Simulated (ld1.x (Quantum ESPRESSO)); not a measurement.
# A PAW potential for strontium, from input to tests

Aim: build the potential from the settings below, then test how well it stands in for the atom: other configurations, scattering, ghost states and the plane-wave cutoff that it needs.

Program: ld1.x (Quantum ESPRESSO) 7.5. Reference atom: PBE, scalar-relativistic, spherical and spin-unpolarised. All values are calculated.

## Step 1: The design

Typed settings, in words:

```json
{
  "element": "strontium (Sr, Z = 38)",
  "type": "PAW",
  "frozen core": "[Ar] 3d10",
  "valence charge": "10",
  "reference configuration": "4s2 4p6 4d0 5s2 5p0",
  "partial waves": "4s (bound): rcut 1.75, rcutus 1.85 bohr; 5s (bound): rcut 1.75, rcutus 1.85 bohr; 4p (bound): rcut 2.30, rcutus 2.75 bohr; 5p (bound, empty): rcut 2.30, rcutus 2.75 bohr; 4d (bound, empty): rcut 2.55, rcutus 3.10 bohr; 4d channel at 0.75 Ry: rcut 2.55, rcutus 3.10 bohr",
  "local potential": "all-electron potential smoothed inside 2.90 bohr (lloc = -1)",
  "core correction": "Bessel-smoothed model core inside 1.20 bohr",
  "augmentation charge": "GAUSS, radius 1.75 bohr"
}
```

The nodes and maxima of the atom's own shells, from an earlier all-electron run, set the scale for the radii.

All-electron outer shells of the reference configuration (PBE, scalar-relativistic, ld1.x):

```
shell  level (eV)  outermost node (bohr)  outermost maximum (bohr)
   3p     -256.15                   0.19                      0.43
   3d     -128.02                      –                      0.38
   4s      -40.90                   0.59                      1.19
   4p      -22.82                   0.61                      1.33
   5s       -3.53                   1.65                      3.72
   5p       -1.28                   1.96                      4.83
   4d       -1.28                   0.65                      2.12
```

## Step 2: The generation run

Sr.in reads:

```
 &input
   title='Sr', zed=38., rel=1, dft='PBE', iswitch=3,
   config='[Kr] 4d0 5s2 5p0',
   nld=3, rlderiv=3.35, eminld=-5.0, emaxld=5.0, deld=0.02
 /
 &inputp
   pseudotype=3, lpaw=.true., tm=.true., lloc=-1, rcloc=2.90,
   nlcc=.true., new_core_ps=.true., rcore=1.20,
   which_augfun='GAUSS', rmatch_augfun=1.75,
   file_pseudopw='Sr.UPF', file_wfcaegen='ae.wfc', file_wfcncgen='nc.wfc', file_beta='beta', file_chi='chi', file_wfcusgen='us.wfc'
 /
6
4S  1  0   2.00   0.00  1.75  1.85  0.0
5S  2  0   2.00   0.00  1.75  1.85  0.0
4P  2  1   6.00   0.00  2.30  2.75  0.0
5P  3  1   0.00   0.00  2.30  2.75  0.0
4D  3  2   0.00   0.00  2.55  3.10  0.0
4D  3  2   0.00   0.75  2.55  3.10  0.0
 &test
   configts(1)='4s2 4p6 4d0 5s2 5p0'
 /
```

Command:

```console
$ ld1.x < Sr.in > Sr.out
```

What the program wrote to Sr.out (without the banner and most projector matrices):

```text
     Program LD1 v.7.5
     --------------------------- All-electron run ----------------------------

     Sr
     scalar relativistic calculation

     atomic number is 38.00
     dft =PBE   lsd =0 sic =0 latt =0  beta=0.20 tr2=1.0E-14
     Exchange-correlation= PBE
                           (   1   4   3   4   0   0   0)
     mesh =1221 r(mesh) = 100.72700 a.u. xmin = -7.00 dx = 0.01250
     1 Ry =  13.60569312 eV, c = 137.03599908

     n l     nl                  e(Ry)          e(Ha)          e(eV)
     1 0     1S 1( 2.00)     -1171.3786      -585.6893    -15937.4181
     2 0     2S 1( 2.00)      -158.6122       -79.3061     -2158.0285
     2 1     2P 1( 6.00)      -140.9331       -70.4665     -1917.4921
     3 0     3S 1( 2.00)       -24.5324       -12.2662      -333.7798
     3 1     3P 1( 6.00)       -18.8270        -9.4135      -256.1538
     4 0     4S 1( 2.00)        -3.0061        -1.5030       -40.9001
     4 1     4P 1( 6.00)        -1.6774        -0.8387       -22.8219
     3 2     3D 1(10.00)        -9.4090        -4.7045      -128.0157
     4 2     4D 1( 0.00)        -0.0942        -0.0471        -1.2814
     5 0     5S 1( 2.00)        -0.2592        -0.1296        -3.5260
     5 1     5P 1( 0.00)        -0.0944        -0.0472        -1.2843

     final scf error:  6.2E-15 reached in  32 iterations

     Etot =   -6358.990249 Ry,   -3179.495124 Ha,  -86518.469900 eV

     Ekin =    6521.055645 Ry,    3260.527822 Ha,   88723.481941 eV
     Encl =  -15314.343636 Ry,   -7657.171818 Ha, -208362.259894 eV
     Eh   =    2644.142363 Ry,    1322.071181 Ha,   35975.389561 eV
     Exc  =    -209.844620 Ry,    -104.922310 Ha,   -2855.081508 eV

     normalization and overlap integrals

     s(1S/1S) =  1.000000  <r> =   0.0392  <r2> =    0.0021  r(max) =   0.0257
     s(2S/2S) =  1.000000  <r> =   0.1725  <r2> =    0.0351  r(max) =   0.1459
     s(2P/2P) =  1.000000  <r> =   0.1504  <r2> =    0.0277  r(max) =   0.1165
     s(3S/3S) =  1.000000  <r> =   0.4920  <r2> =    0.2779  r(max) =   0.4382
     s(3P/3P) =  1.000000  <r> =   0.4985  <r2> =    0.2901  r(max) =   0.4328
     s(4S/4S) =  1.000000  <r> =   1.3570  <r2> =    2.0936  r(max) =   1.1911
     s(4P/4P) =  1.000000  <r> =   1.5674  <r2> =    2.8342  r(max) =   1.3330
     s(3D/3D) =  1.000000  <r> =   0.4983  <r2> =    0.3028  r(max) =   0.3772
     s(4D/4D) =  1.000000  <r> =   3.5366  <r2> =   16.3130  r(max) =   2.1168
     s(5S/5S) =  1.000000  <r> =   4.3329  <r2> =   21.4037  r(max) =   3.7151
     s(5P/5P) =  1.000000  <r> =   5.9219  <r2> =   40.4549  r(max) =   4.8303

     ------------------------ End of All-electron run ------------------------

     --------------------- Generating PAW atomic setup --------------------

      Generating local potential from pseudized AE potential:
      Matching radius rcloc =   2.9000

      Local pseudo, rcloc= 2.893 Estimated cut-off energy=     2.95 Ry

      Computing core charge for nlcc:

       r > 1.21 : true rho core
      Core charge pseudized with two Bessel functions
      Integrated core pseudo-charge :   4.70
      Wfc-us  4S rcutus= 1.845  Estimated cut-off energy=    15.29 Ry
      Wfc-us  5S rcutus= 1.845  Estimated cut-off energy=    28.21 Ry
      Wfc-us  4P rcutus= 2.752  Estimated cut-off energy=    11.36 Ry
      Wfc-us  5P rcutus= 2.752  Estimated cut-off energy=    21.37 Ry
      Wfc-us  4D rcutus= 3.119  Estimated cut-off energy=    11.60 Ry
      Wfc-us  4D rcutus= 3.119  Estimated cut-off energy=    19.89 Ry

     Required augmentation: GAUSS   radius:    1.750000
     Message from routine us2paw:
     GAUSS augmentation functions are ususally harder than BESSEL; use BESSEL instead unless you have discontinuity in local potential

     Estimated PAW energy = -260.130978 Ryd

     The PAW screened D coefficients
     1.08006     0.34805     0.00000     0.00000     0.00000     0.00000
     0.34805     0.09585     0.00000     0.00000     0.00000     0.00000
     0.00000     0.00000    -1.08154     0.01582     0.00000     0.00000
     0.00000     0.00000     0.01582    -0.18029     0.00000     0.00000
     0.00000     0.00000     0.00000     0.00000    -0.12286    -0.08398
     0.00000     0.00000     0.00000     0.00000    -0.08398    -0.19641

     The PAW descreened D coefficients (US)
    -0.93517    -0.28742     0.00000     0.00000     0.00000     0.00000
    -0.28742    -0.10778     0.00000     0.00000     0.00000     0.00000
     0.00000     0.00000     1.29746    -0.67214     0.00000     0.00000
     0.00000     0.00000    -0.67214    -0.98401     0.00000     0.00000
     0.00000     0.00000     0.00000     0.00000     0.69278     0.35564
     0.00000     0.00000     0.00000     0.00000     0.35564    -0.11452

     ------------------- End of pseudopotential generation -------------------

     [... the all-electron block is printed once more ...]


     Computing logarithmic derivative in   3.34071
     Computing logarithmic derivative in   3.34071
     Computing the partial wave expansion
     R is outside the sphere for l=    0 j= 0.00
     R is outside the sphere for l=    0 j= 0.00
     R is outside the sphere for l=    1 j= 0.00
     R is outside the sphere for l=    1 j= 0.00
     R is outside the sphere for l=    2 j= 0.00
     R is outside the sphere for l=    2 j= 0.00

     ---------------------- Testing the pseudopotential ----------------------

     Sr
     scalar relativistic calculation

     atomic number is 38.00   valence charge is 10.00
     dft = SLA  PW   PBX  PBC   lsd =0 sic =0 latt =0  beta=0.20 tr2=1.0E-14
     mesh =1221 r(mesh) = 100.72700 xmin = -7.00 dx = 0.01250

     n l     nl             e AE (Ry)        e PS (Ry)    De AE-PS (Ry)
     1 0     4S   1( 2.00)       -3.00610       -3.00606       -0.00004
     2 1     4P   1( 6.00)       -1.67738       -1.67735       -0.00003
     3 2     4D   1( 0.00)       -0.09418       -0.09417       -0.00001
     2 0     5S   1( 2.00)       -0.25916       -0.25915       -0.00001
     3 1     5P   1( 0.00)       -0.09440       -0.09439       -0.00000

     eps = 9.5E-16  iter =  6

     Etot =   -6358.990249 Ry,   -3179.495124 Ha,  -86518.469900 eV
     Etotps =  -260.130975 Ry,    -130.065488 Ha,   -3539.262218 eV

     Ekin =      93.482428 Ry,      46.741214 Ha,    1271.893227 eV
     Encl =    -191.222618 Ry,     -95.611309 Ha,   -2601.716259 eV
     Ehrt =      47.453955 Ry,      23.726978 Ha,     645.643952 eV
     Ecxc =    -209.844740 Ry,    -104.922370 Ha,   -2855.083139 eV
     (Ecc =      -8.336448 Ry,      -4.168224 Ha,    -113.423152 eV)

     ---------------------- End of pseudopotential test ----------------------
```

Wall time 4.7 s (1 thread, shared host). This counts the later configuration tests of the new file too.

Partial waves on a coarse radial grid (AE all-electron, PS pseudo):

```tsv
r (bohr)	5p AE	5p PS
0.155	0.0251	0.0224
0.310	-0.0936	0.0851
0.465	-0.0749	0.1756
0.620	0.0111	0.2763
0.775	0.0956	0.3676
0.930	0.1527	0.4326
1.085	0.1789	0.4600
1.240	0.1783	0.4459
1.395	0.1575	0.3939
1.550	0.1229	0.3138
1.705	0.0799	0.2185
1.860	0.0325	0.1211
2.015	-0.0163	0.0317
2.170	-0.0647	-0.0439
2.325	-0.1113	-0.1049
2.480	-0.1553	-0.1543
2.635	-0.1963	-0.1963
2.790	-0.2341	-0.2341
2.945	-0.2686	-0.2686
3.100	-0.3000	-0.3000
3.255	-0.3282	-0.3282
3.410	-0.3533	-0.3533
3.565	-0.3753	-0.3753
3.720	-0.3944	-0.3944
3.875	-0.4105	-0.4105
4.030	-0.4238	-0.4238
```

## Step 3: Transferability test

Sr.test.in reads:

```
 &input
   title='Sr', zed=38., rel=1, dft='PBE', iswitch=2,
   config='[Kr] 4d0 5s2 5p0'
 /
 &test
   file_pseudo='Sr.UPF', nconf=8,
   configts(1)='4s2 4p6 4d0 5s2 5p0',
   configts(2)='4s2 4p6 4d0 5s1 5p0',
   configts(3)='4s2 4p6 4d0 5s0 5p0',
   configts(4)='4s2 4p6 4d0 5s1.5 5p0',
   configts(5)='4s2 4p6 4d1 5s1 5p0',
   configts(6)='4s2 4p6 4d0 5s0 5p2',
   configts(7)='4s2 4p6 4d1 5s0 5p0',
   configts(8)='4s2 4p6 4d0 5s0 5p1'
 /
```

Command:

```console
$ ld1.x < Sr.test.in > Sr.test.out
```

Sr.test.out, the pseudopotential blocks, each with the warnings that came before it:

```text
     ---------------------- Testing the pseudopotential ----------------------

     Sr
     scalar relativistic calculation

     atomic number is 38.00   valence charge is 10.00
     dft =SLA  PW   PBX  PBC   lsd =0 sic =0 latt =0  beta=0.20 tr2=1.0E-14
     mesh =1221 r(mesh) = 100.72700 xmin = -7.00 dx = 0.01250

     n l     nl             e AE (Ry)        e PS (Ry)    De AE-PS (Ry)
     1 0     4S   1( 2.00)       -3.00610       -3.00606       -0.00004
     2 1     4P   1( 6.00)       -1.67738       -1.67735       -0.00003
     3 2     4D   1( 0.00)       -0.09418       -0.09417       -0.00001
     2 0     5S   1( 2.00)       -0.25916       -0.25915       -0.00001
     3 1     5P   1( 0.00)       -0.09440       -0.09439       -0.00000

     eps = 9.5E-16  iter =  6

     Etot =   -6358.990249 Ry,   -3179.495124 Ha,  -86518.469900 eV
     Etotps =  -260.130975 Ry,    -130.065488 Ha,   -3539.262218 eV

     Ekin =      93.482428 Ry,      46.741214 Ha,    1271.893227 eV
     Encl =    -191.222618 Ry,     -95.611309 Ha,   -2601.716259 eV
     Ehrt =      47.453955 Ry,      23.726978 Ha,     645.643952 eV
     Ecxc =    -209.844740 Ry,    -104.922370 Ha,   -2855.083139 eV
     (Ecc =      -8.336448 Ry,      -4.168224 Ha,    -113.423152 eV)

     ---------------------- End of pseudopotential test ----------------------

     ---------------------- Testing the pseudopotential ----------------------

     Sr
     [...]
     n l     nl             e AE (Ry)        e PS (Ry)    De AE-PS (Ry)
     1 0     4S   1( 2.00)       -3.47143       -3.47120       -0.00023
     2 1     4P   1( 6.00)       -2.13981       -2.13954       -0.00027
     3 2     4D   1( 0.00)       -0.49904       -0.49888       -0.00016
     2 0     5S   1( 1.00)       -0.61357       -0.61352       -0.00005
     3 1     5P   1( 0.00)       -0.39857       -0.39878        0.00022

     eps = 4.5E-15  iter =  9

     Etot =   -6358.557701 Ry,   -3179.278851 Ha,  -86512.584789 eV
     Etotps =  -259.698425 Ry,    -129.849213 Ha,   -3533.377081 eV
     dEtot_ae =       0.432548 Ry
     dEtot_ps =       0.432550 Ry,   Delta E=      -0.000002 Ry

     [...]
     ---------------------- End of pseudopotential test ----------------------

     ---------------------- Testing the pseudopotential ----------------------

     Sr
     [...]
     n l     nl             e AE (Ry)        e PS (Ry)    De AE-PS (Ry)
     1 0     4S   1( 2.00)       -4.02216       -4.02145       -0.00071
     2 1     4P   1( 6.00)       -2.68392       -2.68311       -0.00082
     3 2     4D   1( 0.00)       -0.97686       -0.97637       -0.00050
     2 0     5S   1( 0.00)       -0.99935       -0.99930       -0.00005
     3 1     5P   1( 0.00)       -0.72096       -0.72330        0.00234

     eps = 8.2E-15  iter = 12

     Etot =   -6357.748724 Ry,   -3178.874362 Ha,  -86501.578090 eV
     Etotps =  -258.889446 Ry,    -129.444723 Ha,   -3522.370352 eV
     dEtot_ae =       1.241525 Ry
     dEtot_ps =       1.241529 Ry,   Delta E=      -0.000004 Ry

     [...]
     ---------------------- End of pseudopotential test ----------------------

     ---------------------- Testing the pseudopotential ----------------------

     Sr
     [...]
     n l     nl             e AE (Ry)        e PS (Ry)    De AE-PS (Ry)
     1 0     4S   1( 2.00)       -3.22695       -3.22685       -0.00010
     2 1     4P   1( 6.00)       -1.89714       -1.89702       -0.00012
     3 2     4D   1( 0.00)       -0.28596       -0.28589       -0.00006
     2 0     5S   1( 1.50)       -0.43071       -0.43069       -0.00002
     3 1     5P   1( 0.00)       -0.24050       -0.24055        0.00004

     eps = 3.2E-15  iter = 12

     Etot =   -6358.818329 Ry,   -3179.409165 Ha,  -86516.130813 eV
     Etotps =  -259.959054 Ry,    -129.979527 Ha,   -3536.923110 eV
     dEtot_ae =       0.171920 Ry
     dEtot_ps =       0.171921 Ry,   Delta E=      -0.000002 Ry

     [...]
     ---------------------- End of pseudopotential test ----------------------

     ---------------------- Testing the pseudopotential ----------------------

     Sr
     [...]
     n l     nl             e AE (Ry)        e PS (Ry)    De AE-PS (Ry)
     1 0     4S   1( 2.00)       -2.93437       -2.93517        0.00080
     2 1     4P   1( 6.00)       -1.61214       -1.61285        0.00071
     3 2     4D   1( 1.00)       -0.06696       -0.06702        0.00006
     2 0     5S   1( 1.00)       -0.24182       -0.24174       -0.00008
     3 1     5P   1( 0.00)       -0.08957       -0.08942       -0.00015

     eps = 6.8E-15  iter = 15

     Etot =   -6358.819402 Ry,   -3179.409701 Ha,  -86516.145411 eV
     Etotps =  -259.960110 Ry,    -129.980055 Ha,   -3536.937487 eV
     dEtot_ae =       0.170847 Ry
     dEtot_ps =       0.170865 Ry,   Delta E=      -0.000018 Ry

     [...]
     ---------------------- End of pseudopotential test ----------------------

     Warning: n=1, l=0 expected 0 nodes, found 1
     ---------------------- Testing the pseudopotential ----------------------

     Sr
     [...]
     n l     nl             e AE (Ry)        e PS (Ry)    De AE-PS (Ry)
     1 0     4S   1( 2.00)       -3.19309       -3.17979       -0.01329  !
     2 1     4P   1( 6.00)       -1.86001       -1.84756       -0.01245  !
     3 2     4D   1( 0.00)       -0.21958       -0.21378       -0.00580  !
     2 0     5S   1( 0.00)       -0.34784       -0.34527       -0.00257
     3 1     5P   1( 2.00)       -0.16686       -0.16676       -0.00010

     eps = 5.4E-15  iter = 15

     Etot =   -6358.644305 Ry,   -3179.322153 Ha,  -86513.763094 eV
     Etotps =  -259.786571 Ry,    -129.893285 Ha,   -3534.576359 eV
     dEtot_ae =       0.345944 Ry
     dEtot_ps =       0.344404 Ry,   Delta E=       0.001540 Ry

     [...]
     ---------------------- End of pseudopotential test ----------------------

     ---------------------- Testing the pseudopotential ----------------------

     Sr
     [...]
     n l     nl             e AE (Ry)        e PS (Ry)    De AE-PS (Ry)
     1 0     4S   1( 2.00)       -3.32041       -3.32159        0.00118
     2 1     4P   1( 6.00)       -1.99911       -2.00017        0.00106
     3 2     4D   1( 1.00)       -0.40920       -0.40948        0.00027
     2 0     5S   1( 0.00)       -0.55275       -0.55272       -0.00003
     3 1     5P   1( 0.00)       -0.35334       -0.35303       -0.00031

     eps = 3.3E-15  iter = 15

     Etot =   -6358.428050 Ry,   -3179.214025 Ha,  -86510.820794 eV
     Etotps =  -259.568758 Ry,    -129.784379 Ha,   -3531.612865 eV
     dEtot_ae =       0.562199 Ry
     dEtot_ps =       0.562217 Ry,   Delta E=      -0.000018 Ry

     [...]
     ---------------------- End of pseudopotential test ----------------------

     ---------------------- Testing the pseudopotential ----------------------

     Sr
     [...]
     n l     nl             e AE (Ry)        e PS (Ry)    De AE-PS (Ry)
     1 0     4S   1( 2.00)       -3.56278       -3.55189       -0.01089  !
     2 1     4P   1( 6.00)       -2.22840       -2.21820       -0.01020  !
     3 2     4D   1( 0.00)       -0.56456       -0.55939       -0.00517  !
     2 0     5S   1( 0.00)       -0.66104       -0.65875       -0.00230
     3 1     5P   1( 1.00)       -0.44458       -0.44518        0.00060

     eps = 7.3E-15  iter = 15

     Etot =   -6358.341830 Ry,   -3179.170915 Ha,  -86509.647715 eV
     Etotps =  -259.483880 Ry,    -129.741940 Ha,   -3530.458044 eV
     dEtot_ae =       0.648419 Ry
     dEtot_ps =       0.647095 Ry,   Delta E=       0.001324 Ry

     [...]
     ---------------------- End of pseudopotential test ----------------------
```

Excitation and ionisation energies from 4s2 4p6 4d0 5s2 5p0, with the error of the potential. A star marks tests that logged a warning.

| valence configuration | charge | ΔE all-electron (eV) | error AE − PS (meV) |
| --- | --- | --- | --- |
| 4s2 4p6 4d0 5s1 5p0 | +1 | 5.885 | 0.0 |
| 4s2 4p6 4d0 5s0 5p0 | +2 | 16.892 | -0.1 |
| 4s2 4p6 4d0 5s1.5 5p0 | +0.5 | 2.339 | 0.0 |
| 4s2 4p6 4d1 5s1 5p0 | 0 | 2.324 | -0.2 |
| 4s2 4p6 4d0 5s0 5p2 * | 0 | 4.707 | +21 |
| 4s2 4p6 4d1 5s0 5p0 | +1 | 7.649 | -0.2 |
| 4s2 4p6 4d0 5s0 5p1 | +1 | 8.822 | +18 |

## Step 4: Scattering by logarithmic derivatives

Taken from the files of the generation run. The phase is arctan(r·u′/u) with u = r·R, unwrapped, with energies in Ry. A pole is an energy at which the radial function vanishes at the test radius. The pseudo phase is shifted by a multiple of π to meet the all-electron one at the reference energy. Levels narrower than the energy grid can be missing from the poles. The last column is the largest difference on the grid between −1 and +1 Ry.

| channel | radius (bohr) | reference (Ry) | poles AE | poles PS | window around the reference with phases within 0.05 rad (Ry) | largest difference near zero (rad) |
| --- | --- | --- | --- | --- | --- | --- |
| s | 3.34 | -0.26 | -2.98, 1.50 | -2.98, 1.50 | below 3.7 | 0.000 |
| p | 3.34 | -0.09 | -1.61, 2.37 | -1.61, 1.83 | below 0.6 | 0.057 |
| d | 3.34 | -0.09 | 0.39, 4.04 | 0.39, 3.69 | below 1.8 | 0.000 |

Phases (rad) along the scan:

```tsv
E (Ry)	p AE	p PS	d AE	d PS
-5.00	1.430	1.429	1.436	1.436
-4.48	1.420	1.420	1.428	1.428
-3.96	1.409	1.408	1.419	1.419
-3.44	1.394	1.393	1.407	1.407
-2.92	1.373	1.372	1.393	1.393
-2.40	1.337	1.336	1.373	1.373
-1.88	1.174	1.172	1.346	1.345
-1.36	-1.753	-1.754	1.300	1.300
-0.84	-1.860	-1.861	1.203	1.203
-0.32	-2.005	-2.005	0.742	0.741
0.20	-2.451	-2.455	-1.417	-1.417
0.72	-3.904	-3.961	-1.713	-1.713
1.24	-4.459	-4.513	-1.923	-1.924
1.76	-4.620	-4.693	-2.595	-2.641
2.28	-4.702	-4.842	-4.158	-4.219
2.80	-4.761	-5.269	-4.510	-4.544
3.32	-4.819	-7.337	-4.627	-4.660
3.84	-4.898	-7.666	-4.692	-4.731
4.36	-5.060	-7.756	-4.742	-4.797
4.88	-5.753	-7.803	-4.790	-4.886
```

## Step 5: Plane-wave convergence, by spherical Bessel functions

This step uses the generator's waves and projectors in a separate script. Basis: spherical Bessel functions vanishing at 20 bohr, q² up to the cutoff; potential fixed at the reference.

All-electron valence levels (Ry): 4s -3.0061, 5s -0.2592, 4p -1.6774, 5p -0.0944, 4d -0.0942. The lowest levels of each channel (Ry) by cutoff; the last column sums, over occupied levels, occupation times the distance from the level at 400 Ry. A positive value at high cutoff is not a bound level.

```tsv
cutoff (Ry)	s #1	s #2	p #1	p #2	d #1	f #1	Σ f·Δε (mRy)
8	-2.9748	-0.2548	-1.6723	-0.0754	-0.0928	0.0906	102.3
10	-2.9942	-0.2573	-1.6764	-0.0791	-0.0941	0.0906	33.7
15	-3.0051	-0.2588	-1.6772	-0.0926	-0.0942	0.0906	4.2
18	-3.0059	-0.2591	-1.6773	-0.0941	-0.0943	0.0906	1.0
21	-3.0060	-0.2592	-1.6774	-0.0941	-0.0943	0.0906	0.6
25	-3.0060	-0.2592	-1.6774	-0.0943	-0.0943	0.0906	0.5
30	-3.0061	-0.2593	-1.6774	-0.0944	-0.0943	0.0906	0.2
400	-3.0061	-0.2593	-1.6774	-0.0944	-0.0943	0.0906	0.0
```

The sum stays within 10 mRy from 15 Ry and within 1 mRy from 21 Ry. The sum leaves out empty levels, which can need more. Ghost test: no level below the all-electron spectrum of its channel (s, p, d, f tested).

## Step 6: Outcome

```
                                                quantity                                                          value
               cutoffs for 10 and 1 mRy, occupied levels                                                15 Ry and 21 Ry
                                            bound ghosts                                                     none found
                            largest test error (AE − PS)  +21 meV, for 4s2 4p6 4d0 5s0 5p2 (this test logged a warning)
largest phase difference near zero energy, channels read                                                      0.057 rad
         lowest eigenvalue of the overlap (Bessel basis)                                                      0.103 (p)
```

In words: By total energies transferability is good: the largest error is 21 meV on 4.7 eV, for 4s2 4p6 4d0 5s0 5p2. By its cutoff, 15 Ry for the looser tolerance, it is soft on the atom at that tolerance. The slowest occupied level is 4s: taken alone it needs 18 Ry to come within 1 mRy, against 12 Ry for 5s. It is free of bound ghosts as far as tested. Near zero energy the largest phase difference among the channels read is 0.06 rad, in the p channel. In the p channel the atom's pole at 2.37 Ry sits lower, at 1.83 Ry, in the pseudo curve.
